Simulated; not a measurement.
# InP: one candidate of a structure search, part 2 of 2

Aim: relax a trial structure of InP and see where it ends.

DFT PBE, scalar-relativistic, plane waves, PAW. The steps go on from the part before.

**4. Full relaxation**

The end of the coarse run is made exact in the group found at a tolerance of 0.06 Å and reduced to its primitive cell.

Input file input.yaml:

```yaml
crystal:
  lattice:
    - [3.974474561, 0.0, 0.0]
    - [0.0, 3.974474561, 0.0]
    - [0.0, 0.0, 2.752989911]
  atoms:
    - { symbol: In, position: [0.5, 0.5, 0.5] }
    - { symbol: P, position: [0.0, 0.0, 0.5] }
basis:
  ecutwfc: 420
kpoints:
  mp_grid: { grid: [14, 14, 20] }
hamiltonian:
  xc: pbe
scf:
  occupations: { method: gaussian, width: 0.1 }
output:
  forces: true
  stress: true
  eigenvalues: true
  write_density: true
  write_potential: true
  elf: true
  volumetric_format: npy
relax:
  adjacent_minimum: "off"
  f_tol: 0.01
  max_steps: 80
  cell: { stress_tol: 0.05 }
```

Launch:

```sh
> dft run input.yaml --threads 1 --pin off --max-ram 2560MiB --backend cpu --events-out ev --progress --plain --runs-dir out
```

Log:

```text
Warning: RAYON_NUM_THREADS=1 ignored (pool sized by the plan → 1); use --threads N
Engine: dft, aarch64-unknown-linux-gnu
Pseudopotentials: kind: paw
Pseudopotential: In, paw, valence charge 13, recommended cutoff 420 eV (normal), In.paw
Pseudopotential: P, paw, valence charge 5, recommended cutoff 420 eV (normal), P.paw
Functional definition: PBE
  parameter kappa = 0.804
  parameter beta = 0.06672455060314922
  exchange = pbe_x(kappa = kappa, mu = beta*pi^2/3)
  correlation = pbe_c(beta = beta)
Crystal: 2 atoms, lattice volume = 43.487 Å³
Basis set: ecut = 420 eV, 865 PW (Γ), exchange–correlation on 54×54×40 points (8 copies of the dense FFT grid, shifted against one another)
Bands: 13, of which v1, the nominal top of the filled ones, is band 9 counted from 1 (8 counted from 0)
Symmetry: 16 space group operations
Space group: P4/mmm (ITA 123), of the structure as read, at distance tolerance 3.5e-5 Å
k-points: 396 of 3920
Non-local potential: In, projectors of the file, l = 0: 2, l = 1: 2, l = 2: 2, l = 3: 2
Non-local potential: P, projectors of the file, l = 0: 2, l = 1: 2, l = 2: 2
PAW form: soft (Blöchl's): semilocal exchange-correlation on the pseudo side does not see the compensation charge
PAW one-centre angular grid: In, 590 points (default); XC on 64 Gauss nodes
PAW one-centre angular grid: P, 110 points (default); XC on 64 Gauss nodes
Initial density: superposition of atomic densities (neutral atoms: chi_scale 0, normalization atom), corrected by the library's trained network
Initial wavefunctions: pseudopotential atomic-orbital guess
Functional: x = pbe(κ = 0.804, μ = 0.2195149727645171), c = pbe(β = 0.06672455060314922)
SCF iter   1: F=—  HF=-6353.012082 eV  |F-HF|=—  |Δ(HF+E_count)|=         —  Δρ=1.84e-3  dr2=1.85e-3  ethr=1.77e-3  ⟨swp⟩=6.0  Hψ=32189  notcnv=0
preconditioner: auto → Kerker (q_TF=auto, 2.355 Å⁻¹)  [metal: Δε(μ)=0.012 eV  Ē_g=14.628 eV  σ=0.100 eV  W_gap=0.07  n_scr=10 (ndim 8)  ℏωp=23.9 eV  f_vac=0.000  D(μ)=1.11/eV (n_scr^D=4)]
SCF iter   2: F=—  HF=-6353.010705 eV  |F-HF|=—  |Δ(HF+E_count)|=   1.38e-3  Δρ=1.22e-3  dr2=7.21e-4  ethr=1.03e-5  ⟨swp⟩=2.8  Hψ=12094  notcnv=0  defer=4
SCF iter   3: F=—  HF=-6353.010620 eV  |F-HF|=—  |Δ(HF+E_count)|=   8.55e-5  Δρ=5.43e-4  dr2=8.51e-5  ethr=4.00e-6  ⟨swp⟩=2.1  Hψ=8664  notcnv=0  defer=4
SCF iter   4: F=—  HF=-6353.010601 eV  |F-HF|=—  |Δ(HF+E_count)|=   1.86e-5  Δρ=2.61e-4  dr2=1.94e-5  ethr=4.73e-7  ⟨swp⟩=2.4  Hψ=8775  notcnv=0  defer=4
SCF iter   5: F=—  HF=-6353.010603 eV  |F-HF|=—  |Δ(HF+E_count)|=   1.88e-6  Δρ=1.22e-4  dr2=5.05e-6  ethr=1.08e-7  ⟨swp⟩=2.0  Hψ=8622  notcnv=0  defer=4
SCF iter   6: F=—  HF=-6353.010602 eV  |F-HF|=—  |Δ(HF+E_count)|=   1.36e-6  Δρ=4.77e-5  dr2=7.84e-7  ethr=2.80e-8  ⟨swp⟩=2.5  Hψ=8700  notcnv=0  defer=4
SCF iter   7: F=-6353.010601 eV  HF=-6353.010601 eV  |F-HF|=8.24e-8  |Δ(HF+E_count)|=   2.51e-7  Δρ=1.67e-5  dr2=9.18e-8  ethr=5.56e-10  ⟨swp⟩=9.9  Hψ=38647  notcnv=0
SCF 1 converged in 7 iterations: F = -6353.010601 eV  dr2 = 9.18e-8
  Residual-converged pass: ⟨swp⟩=1.0  Hψ=6737  notcnv=0  max |occ|·‖R‖ = 7.1e-9 eV (tolerance 1.0e-8 eV)  dr2=9.18e-8  dr2_onsite=2.02e-8  max |Δocc| = 5.1e-10
relax step   1: F+E_penalty+E_count = -6353.01060132 eV  Δ(F+E_penalty+E_count) = +0.000e0 eV  max|allowed force component| = 2.209e-29 eV/Å  Δτ_max = 0.0000 Å  P = +0.112 GPa  Ω = 43.487 Å³  (7 SCF iters, dr2 threshold 1.00e-7 eV, accepted)
Crystal: 2 atoms, lattice volume = 43.233 Å³
Basis set: ecut = 420 eV, 849 PW (Γ), exchange–correlation on 54×54×40 points (8 copies of the dense FFT grid, shifted against one another)
Initial density: handed on by an earlier stage of this run
Initial wavefunctions: those handed on with the density
iter 1 solved again at ethr=6.10e-5 eV; its pass at ethr=3.10e-3 eV (dr2=1.10e-2 eV) is discarded
SCF iter   1: F=—  HF=-6353.056802 eV  |F-HF|=—  |Δ(HF+E_count)|=         —  Δρ=3.69e-3  dr2=1.12e-2  ethr=6.10e-5  ⟨swp⟩=1.8  Hψ=38425  notcnv=0
preconditioner: auto → Kerker (q_TF=auto, 2.358 Å⁻¹)  [metal: Δε(μ)=0.010 eV  Ē_g=14.625 eV  σ=0.100 eV  W_gap=0.06  n_scr=10 (ndim 8)  ℏωp=24.0 eV  f_vac=0.000  D(μ)=0.94/eV (n_scr^D=4)]
SCF iter   2: F=—  HF=-6353.054604 eV  |F-HF|=—  |Δ(HF+E_count)|=   2.20e-3  Δρ=2.18e-3  dr2=3.78e-3  ethr=6.10e-5  ⟨swp⟩=1.1  Hψ=5197  notcnv=0
SCF iter   3: F=—  HF=-6353.053499 eV  |F-HF|=—  |Δ(HF+E_count)|=   1.11e-3  Δρ=3.37e-4  dr2=6.16e-5  ethr=2.10e-5  ⟨swp⟩=2.1  Hψ=6378  notcnv=0
SCF iter   4: F=—  HF=-6353.053488 eV  |F-HF|=—  |Δ(HF+E_count)|=   1.01e-5  Δρ=8.05e-5  dr2=2.74e-6  ethr=3.42e-7  ⟨swp⟩=2.6  Hψ=8984  notcnv=0
SCF iter   5: F=—  HF=-6353.053489 eV  |F-HF|=—  |Δ(HF+E_count)|=   1.62e-7  Δρ=2.32e-5  dr2=2.41e-7  ethr=1.11e-9  ⟨swp⟩=12.6  Hψ=42486  notcnv=0
SCF iter   6: F=-6353.053489 eV  HF=-6353.053489 eV  |F-HF|=8.56e-9  |Δ(HF+E_count)|=   1.11e-7  Δρ=5.73e-6  dr2=1.17e-8  ethr=1.11e-9  ⟨swp⟩=8.6  Hψ=29395  notcnv=0
SCF 2 converged in 6 iterations: F = -6353.053489 eV  dr2 = 1.17e-8
relax step   2: F+E_penalty+E_count = -6353.05348877 eV  Δ(F+E_penalty+E_count) = -4.289e-2 eV  max|allowed force component| = 8.793e-29 eV/Å  Δτ_max = 0.0000 Å  P = +0.463 GPa  Ω = 43.233 Å³  energy of the carried Pulay correction = +3.514e-5 eV  (6 SCF iters, dr2 threshold 2.00e-7 eV, accepted)
Crystal: 2 atoms, lattice volume = 43.706 Å³
iter 1 solved again at ethr=2.06e-7 eV; its pass at ethr=3.10e-3 eV (dr2=3.70e-5 eV) is discarded
SCF iter   1: F=—  HF=-6353.054079 eV  |F-HF|=—  |Δ(HF+E_count)|=         —  Δρ=2.95e-4  dr2=4.01e-5  ethr=2.06e-7  ⟨swp⟩=3.3  Hψ=39895  notcnv=0
preconditioner: auto → Kerker (q_TF=auto, 2.353 Å⁻¹)  [metal: Δε(μ)=0.003 eV  Ē_g=14.604 eV  σ=0.100 eV  W_gap=0.02  n_scr=10 (ndim 8)  ℏωp=23.8 eV  f_vac=0.000  D(μ)=0.90/eV (n_scr^D=4)]
SCF iter   2: F=—  HF=-6353.054074 eV  |F-HF|=—  |Δ(HF+E_count)|=   4.74e-6  Δρ=1.96e-4  dr2=1.88e-5  ethr=2.06e-7  ⟨swp⟩=1.1  Hψ=5177  notcnv=0
SCF iter   3: F=—  HF=-6353.054076 eV  |F-HF|=—  |Δ(HF+E_count)|=   1.70e-6  Δρ=2.74e-5  dr2=4.02e-7  ethr=1.05e-7  ⟨swp⟩=2.5  Hψ=8087  notcnv=0
SCF iter   4: F=-6353.054076 eV  HF=-6353.054076 eV  |F-HF|=2.26e-8  |Δ(HF+E_count)|=   1.52e-7  Δρ=1.20e-5  dr2=8.01e-8  ethr=1.11e-9  ⟨swp⟩=11.1  Hψ=38682  notcnv=0
SCF 3 converged in 4 iterations: F = -6353.054076 eV  dr2 = 8.01e-8
  Residual-converged pass: ⟨swp⟩=1.0  Hψ=6737  notcnv=0  max |occ|·‖R‖ = 7.0e-9 eV (tolerance 1.0e-8 eV)  dr2=8.01e-8  dr2_onsite=1.11e-9  max |Δocc| = 5.9e-10
relax step   3: F+E_penalty+E_count = -6353.05407615 eV  Δ(F+E_penalty+E_count) = -5.874e-4 eV  max|allowed force component| = 1.424e-28 eV/Å  Δτ_max = 0.0000 Å  P = -0.214 GPa  Ω = 43.706 Å³  energy of the carried Pulay correction = -8.668e-5 eV  (4 SCF iters, dr2 threshold 2.00e-7 eV, accepted)
Crystal: 2 atoms, lattice volume = 43.585 Å³
iter 1 solved again at ethr=1.09e-7 eV; its pass at ethr=3.10e-3 eV (dr2=1.97e-5 eV) is discarded
SCF iter   1: F=—  HF=-6353.054272 eV  |F-HF|=—  |Δ(HF+E_count)|=         —  Δρ=1.71e-4  dr2=2.64e-5  ethr=1.09e-7  ⟨swp⟩=3.0  Hψ=36186  notcnv=0
preconditioner: auto → Kerker (q_TF=auto, 2.354 Å⁻¹)  [metal: Δε(μ)=0.013 eV  Ē_g=14.614 eV  σ=0.100 eV  W_gap=0.07  n_scr=10 (ndim 8)  ℏωp=23.9 eV  f_vac=0.000  D(μ)=0.88/eV (n_scr^D=4)]
SCF iter   2: F=—  HF=-6353.054261 eV  |F-HF|=—  |Δ(HF+E_count)|=   1.12e-5  Δρ=9.64e-5  dr2=7.55e-6  ethr=1.09e-7  ⟨swp⟩=1.2  Hψ=5277  notcnv=0
SCF iter   3: F=-6353.054259 eV  HF=-6353.054259 eV  |F-HF|=7.36e-8  |Δ(HF+E_count)|=   2.04e-6  Δρ=1.69e-5  dr2=1.76e-7  ethr=1.11e-9  ⟨swp⟩=10.7  Hψ=41418  notcnv=0
SCF 4 converged in 3 iterations: F = -6353.054259 eV  dr2 = 1.76e-7
relax step   4: F+E_penalty+E_count = -6353.05425860 eV  Δ(F+E_penalty+E_count) = -1.825e-4 eV  max|allowed force component| = 1.972e-30 eV/Å  Δτ_max = 0.0000 Å  P = -0.018 GPa  Ω = 43.585 Å³  energy of the carried Pulay correction = -5.732e-5 eV  (3 SCF iters, dr2 threshold 2.00e-7 eV, accepted)
Initial wavefunctions: pseudopotential atomic-orbital guess (no wavefunctions were taken with the density)
iter 1 solved again at ethr=6.83e-7 eV; its pass at ethr=3.10e-3 eV (dr2=1.23e-4 eV) is discarded
SCF iter   1: F=—  HF=-6353.054345 eV  |F-HF|=—  |Δ(HF+E_count)|=         —  Δρ=6.46e-5  dr2=4.18e-7  ethr=6.83e-7  ⟨swp⟩=3.0  Hψ=45308  notcnv=0
preconditioner: auto → Kerker (q_TF=auto, 2.354 Å⁻¹)  [metal: Δε(μ)=0.011 eV  Ē_g=14.616 eV  σ=0.100 eV  W_gap=0.06  n_scr=10 (ndim 8)  ℏωp=23.9 eV  f_vac=0.000  D(μ)=0.88/eV (n_scr^D=4)]
SCF iter   2: F=—  HF=-6353.054341 eV  |F-HF|=—  |Δ(HF+E_count)|=   4.40e-6  Δρ=3.51e-5  dr2=1.30e-7  ethr=2.32e-9  ⟨swp⟩=2.3  Hψ=8853  notcnv=0
SCF iter   3: F=—  HF=-6353.054341 eV  |F-HF|=—  |Δ(HF+E_count)|=   2.56e-7  Δρ=4.58e-6  dr2=8.25e-9  ethr=7.24e-10  ⟨swp⟩=2.1  Hψ=7883  notcnv=0
SCF iter   4: F=—  HF=-6353.054341 eV  |F-HF|=—  |Δ(HF+E_count)|=  7.84e-10  Δρ=1.70e-6  dr2=1.01e-9  ethr=4.58e-11  ⟨swp⟩=2.3  Hψ=8828  notcnv=0
SCF iter   5: F=—  HF=-6353.054341 eV  |F-HF|=—  |Δ(HF+E_count)|=  5.08e-10  Δρ=4.64e-7  dr2=6.68e-11  ethr=5.59e-12  ⟨swp⟩=2.1  Hψ=8719  notcnv=0
SCF iter   6: F=-6353.054341 eV  HF=-6353.054341 eV  |F-HF|=0.00e0  |Δ(HF+E_count)|=  1.09e-11  Δρ=7.82e-8  dr2=2.71e-12  ethr=1.00e-12  ⟨swp⟩=6.9  Hψ=26089  notcnv=0
SCF 5 converged in 6 iterations: F = -6353.054341 eV  dr2 = 2.71e-12
relax step   5: F+E_penalty+E_count = -6353.05434125 eV  Δ(F+E_penalty+E_count) = -8.264e-5 eV  max|allowed force component| = 1.479e-31 eV/Å  Δτ_max = 0.0000 Å  P = -0.017 GPa  Ω = 43.585 Å³  stress off target by 3.69e-2 GPa  SCF on the basis re-selected at this cell (its energy is not comparable with the rows above)  (6 SCF iters)
basis re-selected at this cell: Δ(F+E_penalty+E_count) = -8.264e-5 eV, ΔP = +0.001 GPa vs the last step (what re-selecting the basis moved, of the pressure what is left beyond the Pulay correction that the steps carried, after the strain that the cell walked since its last selection, with what the two solves' SCF thresholds leave and, on support functions, any second-order correction that the steps lacked; it is no measure of the basis error at this ecutwfc). This SCF's stress stands 3.69e-2 GPa from its target on what of the cell is left free (relax.cell.stress_tol is 5.00e-2 GPa) and its largest allowed force component is 1.48e-31 eV/Å (relax.f_tol is 1.00e-2 eV/Å): within both
SCF converged after 6 iterations
Free energy (F): -6353.054341 eV
Harris-Foulkes:  -6353.054341 eV  (|F-HF|=0.00e0)
Internal energy: -6353.049934 eV  (E = F + TS)
E sigma→0 (E₀):  -6353.052138 eV
Entropy (-TS):   -0.004407 eV (-2.204 meV/atom)
Fermi energy:    9.088858 eV
--- Per-component energies (eV) ---
  E_band       = -19.317844
  E_kinetic    = 310.579396
  E_local      = -1247.549157  (includes V_loc(G=0)·N_el)
  E_nonlocal   = 400.591572
  E_hartree    = 492.992527
  E_xc         = -276.030633
  E_vxc        = -159.118174  (∫ρ·V_xc dr)
  E_paw        = -4723.522752  (= ΣΔE_a)
  E_vpaw       = -309.806509  (= ΣTr[D̂ρ^β])
  E_aug_tail   = 0.000030  (compensation charges beyond the density's cutoff)
  E_ewald      = -1310.110918
  E_smearing   = -0.004407  (= −TS)
  E_closure    = 0.000000  (closes the sum)
  Σ components = -6353.054341   (vs F -6353.054341, Δ=0.00e0)
--- Forces (eV/Å), atoms counted from 1 ---
  atom   1  In     0.00000000     0.00000000     0.00000000
  atom   2  P     -0.00000000     0.00000000     0.00000000
  max |Σ_I F_I| component: 2.96e-31 eV/Å
--- Stress (GPa, compression-positive) ---
       -0.036878       0.000000       0.000000
        0.000000      -0.036878       0.000000
        0.000000       0.000000       0.022508
  P = ⅓ Tr σ = -0.0171 GPa (-0.171 kbar)
--- Band table (eV; the first three rows and the last of 396) ---
  k-point 0: bands = ["-5.9291", "-5.3509", "-5.3104", "-5.0970", "-5.0970", "-3.0974", "5.7665", "6.6096", "6.6096", "12.4281", "12.8620", "16.4296", "16.4296"]
  k-point 1: bands = ["-5.9093", "-5.3493", "-5.3092", "-5.1066", "-5.1066", "-3.0561", "5.8049", "6.6449", "6.6449", "12.0250", "12.8992", "16.4754", "16.4754"]
  k-point 2: bands = ["-5.8519", "-5.3447", "-5.3057", "-5.1343", "-5.1343", "-2.9325", "5.9202", "6.7489", "6.7489", "11.0905", "13.0106", "16.6093", "16.6093"]
  k-point 395: bands = ["-5.5132", "-5.5132", "-5.4773", "-5.1489", "-4.9276", "1.4625", "5.7055", "6.2552", "6.2552", "8.1961", "8.8631", "12.6026", "12.6026"]
--- Relaxed structure (4 steps of the walk, 4 accepted, 1 SCFs on fresh bases) ---
  F+E_penalty+E_count = -6353.05434125 eV   max|allowed force component| = 1.479e-31 eV/Å   (the final SCF, on the basis selected at the relaxed cell)
  cell:  # Å, volume = 43.5850 Å³
    - [3.8895805326068182, -5.44175345363988e-35, 0.0]
    - [-5.44175345363988e-35, 3.8895805326068182, 0.0]
    - [0.0, 0.0, 2.880921971930033]
  atoms:
    - { symbol: In, position: [0.5, 0.5, 0.49999999999999994] }
    - { symbol: P, position: [-1.817155244197859e-35, 3.217223493417518e-86, 0.49999999999999994] }
```

It took 96 s on 1 thread of Arm Neoverse V1, shared host; peak memory 0.5 GiB.

Relaxation path:

| step | energy from step 1 (eV/cell) | largest force component (eV/Å) | pressure (GPa) | volume (Å³) |
| --- | --- | --- | --- | --- |
| 1 | 0.0000 | 0.0000 | 0.11 | 43.49 |
| 2 | -0.0429 | 0.0000 | 0.46 | 43.23 |
| 3 | -0.0435 | 0.0000 | -0.21 | 43.71 |
| 4 | -0.0437 | 0.0000 | -0.02 | 43.59 |
| 5 | -0.0437 | 0.0000 | -0.02 | 43.59 |

Step 1 is the start. Step 5 repeats the geometry before it on a plane-wave basis chosen anew for that cell, so its energy need not be comparable with the rows above.

|  | before | after | change |
| --- | --- | --- | --- |
| a (Å) | 3.974 | 3.890 | -2.1 % |
| b (Å) | 3.974 | 3.890 | -2.1 % |
| c (Å) | 2.753 | 2.881 | +4.6 % |
| volume (Å³/atom) | 21.74 | 21.79 | +0.2 % |
| shortest distance (Å) | 2.753 | 2.750 | -0.1 % |
| space group (0.01 Å) | P4/mmm | P4/mmm | same |

The run keeps the 16 symmetry operations of the start, so it could not have lowered the symmetry.

Density in a lattice plane of the grid's cell (edges 3.89 and 3.89 Å, at 0.500 of the third edge), which holds In and P.

Ten even steps from '0' (0.04 e/Å³) to '9' (12.53 e/Å³):
```
000000000000000000000000
000000000000000000000000
000000000000000000000000
000000000000000000000000
000000000000000000000000
000000000000100000000000
000000000112221100000000
000000001234543210000000
000000001357875310000000
000000002468986420000000
000000001357875310000000
000000001234543210000000
000000000112221100000000
000000000000100000000000
000000000000000000000000
000000000000000000000000
000000000000000000000000
000000000000000000000000
000000000000000000000000
000000000000000000000000
```
Columns run along the first of these edges and rows up along the second, over one cell in 24 and 20 even steps from the bottom left corner. Atoms in the plane (fractional): In at (0.50, 0.50), P at (1.00, 1.00).

ELF in the same plane.

Values, 12 rows by 12 columns:
```
0.10 0.40 0.82 0.81 0.54 0.23 0.14 0.23 0.54 0.81 0.82 0.40
0.71 0.82 0.86 0.72 0.41 0.23 0.19 0.23 0.41 0.72 0.86 0.82
0.81 0.81 0.72 0.46 0.24 0.23 0.25 0.23 0.24 0.46 0.72 0.81
0.57 0.54 0.41 0.24 0.25 0.22 0.17 0.22 0.25 0.24 0.41 0.54
0.22 0.23 0.23 0.23 0.22 0.06 0.01 0.06 0.22 0.23 0.23 0.23
0.11 0.14 0.19 0.25 0.17 0.01 0.00 0.01 0.17 0.25 0.19 0.14
0.22 0.23 0.23 0.23 0.22 0.06 0.01 0.06 0.22 0.23 0.23 0.23
0.57 0.54 0.41 0.24 0.25 0.22 0.17 0.22 0.25 0.24 0.41 0.54
0.81 0.81 0.72 0.46 0.24 0.23 0.25 0.23 0.24 0.46 0.72 0.81
0.71 0.82 0.86 0.72 0.41 0.23 0.19 0.23 0.41 0.72 0.86 0.82
0.10 0.40 0.82 0.81 0.54 0.23 0.14 0.23 0.54 0.81 0.82 0.40
0.02 0.10 0.71 0.81 0.57 0.22 0.11 0.22 0.57 0.81 0.71 0.10
```
Columns run along the first of these edges and rows up along the second, over one cell in 12 and 12 even steps from the bottom left corner. Atoms in the plane (fractional): In at (0.50, 0.50), P at (1.00, 1.00).

Both are smooth fields of the valence electrons: close to the nuclei they are not physical.

The highest ELF values outside the cores: 0.87 in the shell around P, 0.8 Å from P.

**5. Outcome**

What follows sums up all 2 parts. Changes of volume or cell count from the first structure of part 1.

| quantity | value |
| --- | --- |
| symmetry at the end (tolerance 0.05 Å) | space group P4/mmm (No. 123) |
| conventional cell | a = 3.890 Å, b = 3.890 Å, c = 2.881 Å, α = 90.00°, β = 90.00°, γ = 90.00° |
| volume | 21.79 Å³/atom |
| energy over the elements, black P | +0.23 eV/atom |
| gap on the mesh | none (metal) |

In words: The space group P4/mmm (No. 123) is kept, and the volume per atom shrinks by 13.9 % from the first guess. The formation energy is positive, so the separate elements lie lower. No finished test with a distortion of lower symmetry is shown, so the end may be a saddle point.
